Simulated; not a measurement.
# BaBe7C4: from a guess to a relaxed structure

Aim: relax a trial structure of BaBe7C4 and see where it ends.

Method: DFT PBE, scalar-relativistic, plane waves, PAW.

1 further run of the same task is left out (it didn't finish).

## Step 1: The system as given

It takes space group Cmmm (No. 65, orthorhombic). Conventional cell: a = 5.538 Å, b = 13.219 Å, c = 7.822 Å, α = 90.00°, β = 90.00°, γ = 90.00°. Around Ba (site symmetry mmm) lie 12 Be at 3.23 to 3.58 Å and 8 C at 3.58 to 3.67 Å. Be (site symmetry mmm) has 2 C at 1.65 Å as nearest neighbours. Be (site symmetry m) is surrounded by 2 C at 1.66 Å. Be (site symmetry 2/m) is surrounded by 2 C at 1.65 Å. C (site symmetry mm2) has 3 Be at 1.65 to 1.66 Å as nearest neighbours. Around C (site symmetry m2m) lie 4 Be at 1.65 to 1.66 Å.

Coordinates:

```xyz
12
Lattice="2.7692 -6.6095 0.0000 2.7692 6.6095 0.0000 0.0000 0.0000 7.8222" Properties=species:S:1:pos:R:3 pbc="T T T"
Ba    0.0000    0.0000    3.9111
Be    2.7692    0.0000    0.0000
Be    2.7692    1.2075    5.0437
Be    2.7692   -1.2075    5.0437
Be    2.7692    1.2075    2.7784
Be    2.7692   -1.2075    2.7784
Be    1.3846   -3.3047    3.9111
Be    1.3846    3.3047    3.9111
C     2.7692    0.0000    6.1764
C     2.7692    0.0000    1.6458
C     2.7692    2.4151    3.9111
C     2.7692   -2.4151    3.9111
```

Recipe of the guess: 3-, 4-connected net, bridging atoms on its edges, guests in its cages (Cmmm, No. 65). The dimensions are guesses.

## Step 2: Probe: one point on a coarse mesh

File input.yaml:

```yaml
crystal:
  lattice:
    - [2.7692177, -6.60945147, 0.0]
    - [2.7692177, 6.60945147, 0.0]
    - [0.0, 0.0, 7.82217824]
  atoms:
    - { symbol: Ba, position: [0.0, 0.0, 0.5] }
    - { symbol: Be, position: [0.5, 0.5, 0.0] }
    - { symbol: Be, position: [0.40865095, 0.59134905, 0.6447995] }
    - { symbol: Be, position: [0.59134905, 0.40865095, 0.6447995] }
    - { symbol: Be, position: [0.40865095, 0.59134905, 0.3552005] }
    - { symbol: Be, position: [0.59134905, 0.40865095, 0.3552005] }
    - { symbol: Be, position: [0.5, 0.0, 0.5] }
    - { symbol: Be, position: [0.0, 0.5, 0.5] }
    - { symbol: C, position: [0.5, 0.5, 0.789599] }
    - { symbol: C, position: [0.5, 0.5, 0.210401] }
    - { symbol: C, position: [0.3173019, 0.6826981, 0.5] }
    - { symbol: C, position: [0.6826981, 0.3173019, 0.5] }
basis:
  ecutwfc: 420
kpoints:
  mp_grid: { grid: [4, 4, 2] }
hamiltonian:
  xc: pbe
scf:
  occupations: { method: gaussian, width: 0.1 }
  lower_state_search: "off"
output:
  forces: true
  stress: true
  eigenvalues: true
```

Started as:

```console
$ dft run input.yaml --threads 1 --pin off --max-ram 2560MiB --backend cpu --events-out ev --progress --plain --runs-dir out
```

Log:

```text
Warning: RAYON_NUM_THREADS=1 ignored (pool sized by the plan → 1); use --threads N
Engine: dft, x86_64-unknown-linux-gnu
Pseudopotentials: kind: paw
Pseudopotential: Ba, paw, valence charge 10, recommended cutoff 420 eV (normal), Ba.paw
Pseudopotential: Be, paw, valence charge 2, recommended cutoff 420 eV (normal), Be.paw
Pseudopotential: C, paw, valence charge 4, recommended cutoff 420 eV (normal), C.paw
Functional definition: PBE
  parameter kappa = 0.804
  parameter beta = 0.06672455060314922
  exchange = pbe_x(kappa = kappa, mu = beta*pi^2/3)
  correlation = pbe_c(beta = beta)
Crystal: 12 atoms, lattice volume = 286.339 Å³
Basis set: ecut = 420 eV, 5577 PW (Γ), exchange–correlation on 96×96×108 points (8 copies of the dense FFT grid, shifted against one another)
Bands: 32, of which v1, the nominal top of the filled ones, is band 20 counted from 1 (19 counted from 0)
Symmetry: 8 space group operations
Space group: Cmmm (ITA 65), of the structure as read, at distance tolerance 6.6e-5 Å
k-points: 14 of 32
Non-local potential: Ba, projectors of the file, l = 0: 3, l = 1: 2, l = 2: 2, l = 3: 2
Non-local potential: Be, projectors of the file, l = 0: 2, l = 1: 2, l = 2: 1
Non-local potential: C, projectors of the file, l = 0: 2, l = 1: 2, l = 2: 1
PAW form: soft (Blöchl's): semilocal exchange-correlation on the pseudo side does not see the compensation charge
PAW one-centre angular grid: Ba, 194 points (default); XC on 64 Gauss nodes
PAW one-centre angular grid: Be, 110 points (default); XC on 64 Gauss nodes
PAW one-centre angular grid: C, 110 points (default); XC on 64 Gauss nodes
Initial density: superposition of atomic densities (neutral atoms: chi_scale 0, normalization atom), corrected by the library's trained network
Initial wavefunctions: pseudopotential atomic-orbital guess
Functional: x = pbe(κ = 0.804, μ = 0.2195149727645171), c = pbe(β = 0.06672455060314922)
SCF iter   1: F=—  HF=-7597.614572 eV  |F-HF|=—  |Δ(HF+E_count)|=         —  Δρ=8.13e-3  dr2=5.68e-1  ethr=1.77e-3  ⟨swp⟩=13.6  Hψ=3517  notcnv=0  defer=1
preconditioner: auto → Resta (q_TF=auto, 1.965 Å⁻¹)  ε∞=3.2  [insulator: Δε(μ)=0.423 eV  Ē_g=9.205 eV  σ=0.100 eV  W_gap=1.00  n_scr=32 (ndim 8)  ℏωp=13.5 eV  f_vac=0.271  D(μ)=0.01/eV (n_scr^D=0)  ε∞_Penn≈3.2  vacuum switching on, ρ_ref=6.1e-3 e/Å³]
SCF iter   2: F=—  HF=-7597.527711 eV  |F-HF|=—  |Δ(HF+E_count)|=   8.69e-2  Δρ=5.18e-3  dr2=1.04e-1  ethr=1.42e-3  ⟨swp⟩=2.4  Hψ=737  notcnv=0  defer=77
SCF iter   3: F=—  HF=-7597.514949 eV  |F-HF|=—  |Δ(HF+E_count)|=   1.28e-2  Δρ=2.01e-3  dr2=2.10e-2  ethr=2.61e-4  ⟨swp⟩=2.0  Hψ=551  notcnv=0  defer=35
automatic band count: iteration 3 solves 29 bands in place of 32: the levels show a gap, and the empty bands left out lie too high to hold charge; the band table lists the bands solved (type scf.n_extra_bands for more)
SCF iter   4: F=—  HF=-7597.513068 eV  |F-HF|=—  |Δ(HF+E_count)|=   1.88e-3  Δρ=5.12e-4  dr2=1.28e-3  ethr=5.25e-5  ⟨swp⟩=2.3  Hψ=542  notcnv=0  defer=35
SCF iter   5: F=—  HF=-7597.513131 eV  |F-HF|=—  |Δ(HF+E_count)|=   6.24e-5  Δρ=1.42e-4  dr2=9.42e-5  ethr=3.21e-6  ⟨swp⟩=2.3  Hψ=667  notcnv=0  defer=34
SCF iter   6: F=—  HF=-7597.513245 eV  |F-HF|=—  |Δ(HF+E_count)|=   1.14e-4  Δρ=6.59e-5  dr2=1.88e-5  ethr=2.35e-7  ⟨swp⟩=2.0  Hψ=614  notcnv=0  defer=34
SCF iter   7: F=—  HF=-7597.513246 eV  |F-HF|=—  |Δ(HF+E_count)|=   1.62e-6  Δρ=1.66e-5  dr2=1.26e-6  ethr=4.69e-8  ⟨swp⟩=2.0  Hψ=588  notcnv=0  defer=34
SCF iter   8: F=—  HF=-7597.513247 eV  |F-HF|=—  |Δ(HF+E_count)|=   7.10e-7  Δρ=4.88e-6  dr2=1.63e-7  ethr=3.14e-9  ⟨swp⟩=2.0  Hψ=616  notcnv=0  defer=34
SCF iter   9: F=-7597.513247 eV  HF=-7597.513247 eV  |F-HF|=1.17e-9  |Δ(HF+E_count)|=  5.73e-11  Δρ=7.38e-7  dr2=2.56e-9  ethr=2.50e-10  ⟨swp⟩=11.3  Hψ=1900  notcnv=0
SCF 1 converged in 9 iterations: F = -7597.513247 eV  dr2 = 2.56e-9
SCF converged after 9 iterations
Free energy (F): -7597.513247 eV
Harris-Foulkes:  -7597.513247 eV  (|F-HF|=1.17e-9)
Internal energy: -7597.509329 eV  (E = F + TS)
E sigma→0 (E₀):  -7597.511288 eV
Entropy (-TS):   -0.003918 eV (-0.326 meV/atom)
Fermi energy:    1.365399 eV
--- Per-component energies (eV) ---
  E_band       = -234.342143
  E_kinetic    = 650.546444
  E_local      = -2115.367895  (includes V_loc(G=0)·N_el)
  E_nonlocal   = 203.049074
  E_hartree    = 802.747881
  E_xc         = -489.209937
  E_vxc        = -505.990618  (∫ρ·V_xc dr)
  E_paw        = -6039.696159  (= ΣΔE_a)
  E_vpaw       = -72.075128  (= ΣTr[D̂ρ^β])
  E_aug_tail   = 0.000024  (compensation charges beyond the density's cutoff)
  E_ewald      = -609.578761
  E_smearing   = -0.003918  (= −TS)
  E_closure    = -0.000000  (closes the sum)
  Σ components = -7597.513247   (vs F -7597.513247, Δ=0.00e0)
--- Forces (eV/Å), atoms counted from 1 ---
  atom   1  Ba     0.00000000     0.00000000     0.00000000
  atom   2  Be     0.00000000     0.00000000     0.00000000
  atom   3  Be     0.00000000     0.02625018     1.99487627
  atom   4  Be     0.00000000    -0.02625018     1.99487627
  atom   5  Be     0.00000000     0.02625018    -1.99487627
  atom   6  Be     0.00000000    -0.02625018    -1.99487627
  atom   7  Be     0.00000000     0.00000000     0.00000000
  atom   8  Be    -0.00000000     0.00000000     0.00000000
  atom   9  C      0.00000000     0.00000000    -2.19409074
  atom  10  C      0.00000000     0.00000000     2.19409074
  atom  11  C      0.00000000    -0.02225350     0.00000000
  atom  12  C      0.00000000     0.02225350     0.00000000
  max |Σ_I F_I| component: 1.04e-17 eV/Å
--- Stress (GPa, compression-positive) ---
       -0.087735       0.000000       0.000000
        0.000000      -0.843562       0.000000
        0.000000       0.000000      -2.111025
  P = ⅓ Tr σ = -1.0141 GPa (-10.141 kbar)
--- Band table (eV; the first three rows and the last of 14) ---
  k-point 0: bands = ["-27.4565", "-12.8214", "-12.6705", "-12.5385", "-9.9819", "-9.6232", "-8.0232", "-7.7540", "-3.6351", "-2.8593", "-2.7853", "-2.2077", "-2.1462", "-1.5218", "-1.1848", "-0.8893", "-0.4848", "0.4013", "0.4810", "0.7061", "2.3803", "2.8682", "3.5225", "3.5638", "3.9577", "3.9697", "4.0662", "5.2367", "5.2605"]
  k-point 1: bands = ["-27.4565", "-12.8214", "-12.6705", "-12.5389", "-9.9812", "-9.6232", "-7.9428", "-7.8480", "-3.5379", "-2.8587", "-2.7846", "-2.2002", "-2.1547", "-1.4553", "-1.3123", "-1.1844", "0.0265", "0.0397", "0.0706", "1.2758", "2.6422", "2.9746", "3.5353", "3.5692", "3.8677", "4.0170", "4.3768", "4.4494", "4.5939"]
  k-point 2: bands = ["-27.4560", "-12.8146", "-12.7373", "-12.5314", "-9.8716", "-9.6861", "-7.9590", "-7.7855", "-3.5139", "-3.0910", "-2.5790", "-2.3761", "-2.0215", "-1.4043", "-1.2916", "-0.9567", "-0.4978", "0.3702", "0.4200", "0.6723", "2.6308", "3.0229", "3.0802", "3.7004", "3.8764", "4.4155", "4.7321", "4.9971", "5.3472"]
  k-point 13: bands = ["-27.4565", "-12.8419", "-12.6709", "-12.5385", "-9.8129", "-9.7418", "-7.9425", "-7.8459", "-3.6707", "-2.6887", "-2.4813", "-2.3725", "-2.3676", "-1.4789", "-1.4523", "-0.8741", "-0.1831", "-0.0209", "-0.0189", "1.2453", "1.5651", "3.2414", "3.7781", "4.0839", "4.1059", "4.4757", "4.6471", "5.1779", "5.4653"]
```

Run time: 21 s. Hardware: 1 thread of Intel Xeon at 2.50GHz (Skylake/Cascade Lake), shared host; peak memory 0.54 GiB.

From the probe: pressure -1.0 GPa, largest force 2.19 eV/Å, gap on this mesh 0.13 eV. A cheap, loose relaxation comes first.

(Continued in part 2 of 4.)
